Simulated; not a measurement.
# Li + ClNa (NaLiCl) radical: an exchange reaction of three atoms

Aim: map the energy of Li + ClNa (the system Li + ClNa), spin multiplicity 2 over two coordinates, and find its wells, ridges and stiffness.

The runs use an electronic-structure code; UKS PBE0-D4/def2-SVPD.

### Step 1. Reference: Li radical by itself

The input, input.yaml:

```yaml
crystal:
  periodic: [false, false, false]
  atoms:
    - { symbol: Li, position_ang: [0.0, 0.0, 0.0] }
magnetization:
  spin_polarized: true
  initial_magnetization: 1
basis:
  gaussian: { orbitals: def2-SVPD }
hamiltonian:
  xc: pbe0
```

Started as:

```
$ dft run input.yaml --threads 1 --pin off --max-ram 2560MiB --backend cpu --events-out ev --progress --plain --runs-dir out
```

Output:

```text
Warning: RAYON_NUM_THREADS=1 ignored (pool sized by the plan → 1); use --threads N
Engine: dft, x86_64-unknown-linux-gnu
Functional definition: PBE0
  parameter a = 0.25
  parameter kappa = 0.804
  parameter beta = 0.06672455060314922
  exchange = (1 - a)*pbe_x(kappa = kappa, mu = beta*pi^2/3) + a*exact_x
  correlation = pbe_c(beta = beta)
50 factors; integrals over basis functions are off by at most 2.4e-5 eV
mean field evaluation 1: about -202.9758 eV, gradient 3.2e-1 eV
mean field evaluation 2: about -202.9757 eV, gradient 3.2e-1 eV
mean field evaluation 4: about -202.9811 eV, gradient 6.2e-2 eV
mean field evaluation 8: about -202.9813 eV, gradient 4.0e-6 eV
mean field -202.98131957 eV, -7.4594259085 hartree, gradient 4.0e-6 eV, S^2 0.750000; 0 other end points of the search recorded, 0 dependent functions left out
reference -202.98134994 eV, -7.4594270246 hartree; 2, 1 occupied and 10, 11 virtual orbitals, 50 factors
Total energy: -202.98134994 eV, -7.4594270246 hartree
```

Run time: 0.22 s. Hardware: 1 thread of Intel Xeon Platinum 8375C at 2.90GHz (Ice Lake), shared host; peak memory 0.083 GiB.

### Step 2. The part NaCl alone

The input, input.yaml:

```yaml
crystal:
  periodic: [false, false, false]
  atoms:
    - { symbol: Cl, position_ang: [0.0, 0.0, 0.0] }
    - { symbol: Na, position_ang: [2.68, 0.0, 0.0] }
basis:
  gaussian: { orbitals: def2-SVPD }
hamiltonian:
  xc: pbe0
  dispersion: d4
output:
  forces: true
relax:
  f_tol: 0.003
  max_steps: 120
```

Started as:

```
$ dft run input.yaml --threads 1 --pin off --max-ram 2560MiB --backend cpu --events-out ev --progress --plain --runs-dir out
```

Output:

```text
Warning: RAYON_NUM_THREADS=1 ignored (pool sized by the plan → 1); use --threads N
The last accepted step is kept in <dir> (removed where the run ends without a failure and the disk answers)
[... 7 set-up lines as earlier in the session ...]
428 factors; integrals over basis functions are off by at most 1.4e-4 eV
mean field evaluation 1: about -16926.8955 eV, gradient 2.1e1 eV
mean field evaluation 2: about -16925.3297 eV, gradient 3.2e1 eV
mean field evaluation 4: about -16928.4220 eV, gradient 5.7e-1 eV
mean field evaluation 8: about -16928.4250 eV, gradient 5.7e-4 eV
mean field -16928.42504099 eV, -622.1081457578 hartree, gradient 5.0e-5 eV, S^2 0.000000; 0 other end points of the search recorded, 0 dependent functions left out
the calculation of the forces begins
reference -16928.42507991 eV, -622.1081471879 hartree; 14, 14 occupied and 31, 31 virtual orbitals, 428 factors
relax step   1: F+E_penalty+E_count = -16928.43986317 eV  Δ(F+E_penalty+E_count) = +0.000e0 eV  max|allowed force component| = 1.136e0 eV/Å  Δτ_max = 0.0000 Å  (20 SCF iters, accepted)
these checks for a lower state are left out or cut short: starts, cluster_reference, orbital_swaps, neighbouring_geometries, increment
428 factors; integrals over basis functions are off by at most 1.5e-4 eV
mean field evaluation 16: about -16928.5817 eV, gradient 5.6e-5 eV
mean field -16928.58171770 eV, -622.1139035207 hartree, gradient 6.1e-5 eV, S^2 0.000000; 0 other end points of the search recorded, 0 dependent functions left out
the calculation of the forces begins
reference -16928.58175804 eV, -622.1139050030 hartree; 14, 14 occupied and 31, 31 virtual orbitals, 428 factors
relax step   2: F+E_penalty+E_count = -16928.59618854 eV  Δ(F+E_penalty+E_count) = -1.563e-1 eV  max|allowed force component| = 6.872e-1 eV/Å  Δτ_max = 0.0831 Å  (21 SCF iters, accepted)
these checks for a lower state are left out or cut short: starts, cluster_reference, orbital_swaps, neighbouring_geometries, increment
428 factors; integrals over basis functions are off by at most 1.5e-4 eV
mean field -16928.61734159 eV, -622.1152126743 hartree, gradient 2.4e-5 eV, S^2 0.000000; 0 other end points of the search recorded, 0 dependent functions left out
the calculation of the forces begins
reference -16928.61738256 eV, -622.1152141802 hartree; 14, 14 occupied and 31, 31 virtual orbitals, 428 factors
relax step   3: F+E_penalty+E_count = -16928.63178534 eV  Δ(F+E_penalty+E_count) = -3.560e-2 eV  max|allowed force component| = 4.019e-1 eV/Å  Δτ_max = 0.0323 Å  (22 SCF iters, accepted)
these checks for a lower state are left out or cut short: starts, cluster_reference, orbital_swaps, neighbouring_geometries, increment
428 factors; integrals over basis functions are off by at most 1.6e-4 eV
mean field -16928.63072639 eV, -622.1157045568 hartree, gradient 3.2e-5 eV, S^2 0.000000; 0 other end points of the search recorded, 0 dependent functions left out
the calculation of the forces begins
reference -16928.63076818 eV, -622.1157060925 hartree; 14, 14 occupied and 31, 31 virtual orbitals, 428 factors
relax step   4: F+E_penalty+E_count = -16928.64517291 eV  Δ(F+E_penalty+E_count) = -1.339e-2 eV  max|allowed force component| = 1.276e-1 eV/Å  Δτ_max = 0.0439 Å  (22 SCF iters, accepted)
these checks for a lower state are left out or cut short: starts, cluster_reference, orbital_swaps, neighbouring_geometries, increment
428 factors; integrals over basis functions are off by at most 1.6e-4 eV
mean field evaluation 32: about -16928.6299 eV, gradient 3.2e-4 eV
mean field -16928.63189814 eV, -622.1157476179 hartree, gradient 2.4e-5 eV, S^2 0.000000; 0 other end points of the search recorded, 0 dependent functions left out
the calculation of the forces begins
reference -16928.63193977 eV, -622.1157491478 hartree; 14, 14 occupied and 31, 31 virtual orbitals, 428 factors
relax step   5: F+E_penalty+E_count = -16928.64634163 eV  Δ(F+E_penalty+E_count) = -1.169e-3 eV  max|allowed force component| = 1.369e-3 eV/Å  Δτ_max = 0.0092 Å  (23 SCF iters, accepted)
428 factors; integrals over basis functions are off by at most 1.6e-4 eV
mean field -16928.63189814 eV, -622.1157476179 hartree, gradient 2.4e-5 eV, S^2 0.000000; 1 other end points of the search recorded, 0 dependent functions left out
the calculation of the forces begins
reference -16928.63193977 eV, -622.1157491478 hartree; 14, 14 occupied and 31, 31 virtual orbitals, 428 factors
Total energy: -16928.64638327 eV, -622.1162799364 hartree
Atom 0 at     0.150148    -0.000000    -0.000000 Å, force    -0.001369    -0.000000    -0.000000 eV/Å
Atom 1 at     2.529852     0.000000     0.000000 Å, force     0.001369    -0.000000    -0.000000 eV/Å
Dipole moment:     1.886334    -0.000000    -0.000000 e Å
```

Wall time 5.2 s (1 thread of Intel Xeon Platinum 8375C at 2.90GHz (Ice Lake), shared host); peak memory 0.11 GiB.

Energy and force along the way:

```csv
step,energy from step 1 (eV),largest force component (eV/Å)
1,0.0000,1.1361
2,-0.1563,0.6872
3,-0.1919,0.4019
4,-0.2053,0.1276
5,-0.2065,0.0014
```

The bond:

```csv
bond,before (Å),after (Å),change (Å)
Cl1–Na2,2.680,2.380,-0.300
```

### Step 3. Setting up the map

First coordinate, distance Li1–Cl2: 17 values from 1.840 to 4.240 Å. Second coordinate, distance Cl2–Na3: 17 values from 2.144 to 4.544 Å.

Nothing else is relaxed (the angle Li1–Cl2–Na3 is fixed at 140 degrees). Energies count from Li far from the relaxed ClNa (each part in its own basis).

Of the runs on the grid, 3 are shown in the steps below; the others differ only in the two coordinates.

### Step 4. Point distance Li1–Cl2 = 1.905 Å, distance Cl2–Na3 = 2.540 Å

The input, input.yaml:

```yaml
crystal:
  periodic: [false, false, false]
  atoms:
    - { symbol: Li, position_ang: [-1.905, 0.0, 0.0] }
    - { symbol: Cl, position_ang: [0.0, 0.0, 0.0] }
    - { symbol: Na, position_ang: [1.945753, 1.632681, 0.0] }
magnetization:
  spin_polarized: true
  initial_magnetization: 1
basis:
  gaussian: { orbitals: def2-SVPD }
hamiltonian:
  xc: pbe0
  dispersion: d4
output:
  forces: true
```

Started as:

```
$ dft run input.yaml --threads 1 --pin off --max-ram 2560MiB --backend cpu --events-out ev --progress --plain --runs-dir out
```

Output:

```text
Warning: RAYON_NUM_THREADS=1 ignored (pool sized by the plan → 1); use --threads N
[... 7 set-up lines as earlier in the session ...]
571 factors; integrals over basis functions are off by at most 3.4e-4 eV
mean field evaluation 1: about -17131.0877 eV, gradient 1.5e1 eV
mean field evaluation 2: about -17131.1750 eV, gradient 1.5e1 eV
mean field evaluation 4: about -17132.5020 eV, gradient 4.7e-1 eV
mean field evaluation 8: about -17132.5444 eV, gradient 1.0e-1 eV
mean field evaluation 16: about -17132.5446 eV, gradient 1.5e-4 eV
mean field evaluation 32: about -17132.5446 eV, gradient 2.2e-3 eV
mean field -17132.54464730 eV, -629.6094029324 hartree, gradient 5.1e-5 eV, S^2 0.750184; 3 other end points of the search recorded, 0 dependent functions left out
the calculation of the forces begins
reference -17132.54468216 eV, -629.6094042134 hartree; 16, 15 occupied and 41, 42 virtual orbitals, 571 factors
Total energy: -17132.57845477 eV, -629.6106453340 hartree
Atom 0 at    -1.905000     0.000000     0.000000 Å, force    -2.075042     0.057657    -0.000000 eV/Å
Atom 1 at     0.000000     0.000000     0.000000 Å, force     1.977062    -0.196322    -0.000000 eV/Å
Atom 2 at     1.945753     1.632681     0.000000 Å, force     0.097981     0.138666    -0.000000 eV/Å
Dipole moment:    -0.499224    -0.112611    -0.000000 e Å
```

Wall time 7.6 s (1 thread of Intel Xeon Platinum 8375C at 2.90GHz (Ice Lake), shared host); peak memory 0.15 GiB.

Energy on the map's scale: −92 kJ/mol.

### Step 5. The run at distance Li1–Cl2 = 3.491 Å, distance Cl2–Na3 = 3.976 Å

The input, input.yaml:

```yaml
crystal:
  periodic: [false, false, false]
  atoms:
    - { symbol: Li, position_ang: [-3.491, 0.0, 0.0] }
    - { symbol: Cl, position_ang: [0.0, 0.0, 0.0] }
    - { symbol: Na, position_ang: [3.045793, 2.555724, 0.0] }
magnetization:
  spin_polarized: true
  initial_magnetization: 1
basis:
  gaussian: { orbitals: def2-SVPD }
hamiltonian:
  xc: pbe0
  dispersion: d4
output:
  forces: true
```

Started as:

```
$ dft run input.yaml --threads 1 --pin off --max-ram 2560MiB --backend cpu --events-out ev --progress --plain --runs-dir out
```

Output:

```text
Warning: RAYON_NUM_THREADS=1 ignored (pool sized by the plan → 1); use --threads N
[... 7 set-up lines as earlier in the session ...]
571 factors; integrals over basis functions are off by at most 7.9e-4 eV
mean field evaluation 1: about -17128.5651 eV, gradient 1.6e1 eV
mean field evaluation 2: about -17101.8991 eV, gradient 5.0e1 eV
mean field evaluation 4: about -17130.3720 eV, gradient 2.4e0 eV
mean field evaluation 8: about -17130.6746 eV, gradient 7.1e-2 eV
mean field evaluation 16: about -17130.6748 eV, gradient 2.9e-4 eV
mean field evaluation 32: about -17130.6748 eV, gradient 2.4e-5 eV
mean field -17130.67481829 eV, -629.5406879838 hartree, gradient 2.4e-5 eV, S^2 0.751695; 2 other end points of the search recorded, 0 dependent functions left out
the calculation of the forces begins
reference -17130.67486186 eV, -629.5406895849 hartree; 16, 15 occupied and 41, 42 virtual orbitals, 571 factors
Total energy: -17130.75424620 eV, -629.5436069057 hartree
Atom 0 at    -3.491000     0.000000     0.000000 Å, force     0.870533    -0.000713     0.000000 eV/Å
Atom 1 at     0.000000     0.000000     0.000000 Å, force    -0.462548     0.343872     0.000000 eV/Å
Atom 2 at     3.045793     2.555724     0.000000 Å, force    -0.407985    -0.343158     0.000000 eV/Å
Dipole moment:    -0.177190     0.779427     0.000000 e Å
```

It took 7.5 s on 1 thread of Intel Xeon Platinum 8375C at 2.90GHz (Ice Lake), shared host; peak memory 0.15 GiB.

That is 84 kJ/mol from the zero.

### Step 6. Point distance Li1–Cl2 = 2.112 Å, distance Cl2–Na3 = 2.540 Å

The input, input.yaml:

```yaml
crystal:
  periodic: [false, false, false]
  atoms:
    - { symbol: Li, position_ang: [-2.112, 0.0, 0.0] }
    - { symbol: Cl, position_ang: [0.0, 0.0, 0.0] }
    - { symbol: Na, position_ang: [1.945753, 1.632681, 0.0] }
magnetization:
  spin_polarized: true
  initial_magnetization: 1
basis:
  gaussian: { orbitals: def2-SVPD }
hamiltonian:
  xc: pbe0
  dispersion: d4
output:
  forces: true
```

Started as:

```
$ dft run input.yaml --threads 1 --pin off --max-ram 2560MiB --backend cpu --events-out ev --progress --plain --runs-dir out
```

Output:

```text
Warning: RAYON_NUM_THREADS=1 ignored (pool sized by the plan → 1); use --threads N
[... 7 set-up lines as earlier in the session ...]
571 factors; integrals over basis functions are off by at most 3.4e-4 eV
mean field evaluation 1: about -17131.3519 eV, gradient 1.4e1 eV
mean field evaluation 2: about -17131.3355 eV, gradient 1.6e1 eV
mean field evaluation 4: about -17132.6998 eV, gradient 4.8e-1 eV
mean field evaluation 8: about -17132.7406 eV, gradient 7.7e-2 eV
mean field evaluation 16: about -17132.7410 eV, gradient 2.0e-4 eV
mean field evaluation 32: about -17132.4240 eV, gradient 1.5e0 eV
mean field -17132.74095120 eV, -629.6166169676 hartree, gradient 4.2e-5 eV, S^2 0.750225; 2 other end points of the search recorded, 0 dependent functions left out
the calculation of the forces begins
reference -17132.74098620 eV, -629.6166182540 hartree; 16, 15 occupied and 41, 42 virtual orbitals, 571 factors
Total energy: -17132.77476451 eV, -629.6178595838 hartree
Atom 0 at    -2.112000     0.000000     0.000000 Å, force    -0.098027     0.055769     0.000000 eV/Å
Atom 1 at     0.000000     0.000000     0.000000 Å, force     0.084713    -0.127475    -0.000000 eV/Å
Atom 2 at     1.945753     1.632681     0.000000 Å, force     0.013314     0.071706     0.000000 eV/Å
Dipole moment:    -0.245860     0.045544    -0.000000 e Å
```

It took 7.6 s on 1 thread of Intel Xeon Platinum 8375C at 2.90GHz (Ice Lake), shared host; peak memory 0.16 GiB.

Energy on the map's scale: −111 kJ/mol.

### Step 7. The map

289 points were computed. Energies in kJ/mol, from Li far from the relaxed ClNa (each part in its own basis); the table lists every other line.

| distance Cl2–Na3 (Å) ↓, distance Li1–Cl2 (Å) → | 1.840 | 2.001 | 2.236 | 2.511 | 2.815 | 3.143 | 3.491 | 3.858 | 4.240 |
| --- | --- | --- | --- | --- | --- | --- | --- | --- | --- |
| 4.544 | −52 | −74 | −62 | −22 | 26 | 69 | 107 | 138 | 161 |
| 4.162 | −55 | −77 | −67 | −28 | 17 | 58 | 93 | 121 | 142 |
| 3.795 | −60 | −82 | −72 | −36 | 5 | 42 | 74 | 99 | 117 |
| 3.447 | −65 | −89 | −81 | −49 | −12 | 22 | 50 | 72 | 87 |
| 3.119 | −70 | −95 | −91 | −63 | −30 | −1 | 24 | 42 | 54 |
| 2.815 | −74 | −102 | −101 | −78 | −49 | −24 | −4 | 11 | 20 |
| 2.540 | −76 | −105 | −108 | −88 | −64 | −43 | −26 | −14 | −7 |
| 2.305 | −60 | −91 | −97 | −80 | −59 | −41 | −27 | −17 | −11 |
| 2.144 | −25 | −58 | −65 | −50 | −31 | −15 | −2 | 6 | 12 |

The largest force on an atom (eV/Å) at each point:

```csv
"distance Cl2–Na3 (Å) ↓, distance Li1–Cl2 (Å) →",1.840,2.001,2.236,2.511,2.815,3.143,3.491,3.858,4.240
4.544,2.73,0.47,1.16,1.70,1.47,1.28,0.99,0.73,0.53
4.162,2.77,0.52,1.13,1.62,1.37,1.20,0.91,0.66,0.60
3.795,2.82,0.58,1.09,1.48,1.25,1.10,0.83,0.71,0.79
3.447,2.89,0.67,0.94,1.33,1.10,0.99,0.80,0.90,0.99
3.119,2.91,0.79,0.77,1.18,0.97,0.87,0.86,0.98,1.09
2.815,3.12,1.03,0.61,1.03,0.84,0.83,0.97,1.09,1.19
2.540,3.12,0.95,0.47,0.89,0.71,0.62,0.57,0.67,0.73
2.305,3.24,1.32,1.52,1.76,1.46,1.26,0.99,0.82,0.73
2.144,3.31,3.15,3.29,3.51,3.24,3.07,2.86,2.74,2.67
```

On the same grid, dipole moment (D):

```
distance Cl2–Na3 (Å) ↓, distance Li1–Cl2 (Å) →  1.840  2.001  2.236  2.511  2.815  3.143  3.491  3.858  4.240
                                         4.544    7.4    8.1    9.1   10.3    7.4    5.3    4.5    4.8    5.6
                                         4.162    7.6    8.3    9.2    8.8    5.6    4.2    4.0    4.7    5.8
                                         3.795    7.8    8.4    8.9    6.2    4.1    3.3    3.8    5.1    6.4
                                         3.447    7.8    8.1    6.6    4.2    2.8    3.0    4.3    5.9    7.5
                                         3.119    7.2    6.3    4.2    2.5    2.2    3.6    5.4    7.3    9.1
                                         2.815    5.1    3.8    2.2    1.4    2.8    4.8    6.9    8.9   10.8
                                         2.540    2.9    1.9    0.8    2.1    4.1    6.3    8.4   10.2   10.9
                                         2.305    1.3    0.4    1.3    3.2    5.3    7.5    9.3   10.1   10.1
                                         2.144    0.4    0.6    2.0    3.9    6.0    8.1    9.4    9.6    9.5
```

### Step 8. Results

```
                       quantity                                                                                                                                                       value
                   lowest point                                                                                         distance Li1–Cl2 = 2.112 Å, distance Cl2–Na3 = 2.540 Å, −111 kJ/mol
         highest computed point                                                                         distance Li1–Cl2 = 4.240 Å, distance Cl2–Na3 = 4.544 Å, 271 kJ/mol above the lowest
largest force on an atom (eV/Å)  0.15 at distance Li1–Cl2 = 2.112 Å, distance Cl2–Na3 = 2.540 Å to 3.51 at distance Li1–Cl2 = 2.511 Å, distance Cl2–Na3 = 2.144 Å; 0.15 at the lowest point
              dipole moment (D)    0.1 at distance Li1–Cl2 = 1.905 Å, distance Cl2–Na3 = 2.144 Å to 11.1 at distance Li1–Cl2 = 4.240 Å, distance Cl2–Na3 = 2.673 Å; 1.2 at the lowest point
        time for the whole task                                                                                                                             31 min on 1 thread, shared host
```

The lowest computed point is at distance Li1–Cl2 = 2.112 Å, distance Cl2–Na3 = 2.540 Å, −111 kJ/mol from Li far from the relaxed ClNa (each part in its own basis). It is the only kind of minimum in the scanned range. The highest computed point, distance Li1–Cl2 = 4.240 Å, distance Cl2–Na3 = 4.544 Å, lies 271 kJ/mol above the lowest. Round the minimum the valley is somewhat tilted: raising distance Li1–Cl2 shifts the best value of distance Cl2–Na3 downwards (coupling k₁₂/√(k₁₁k₂₂) about 0.1).
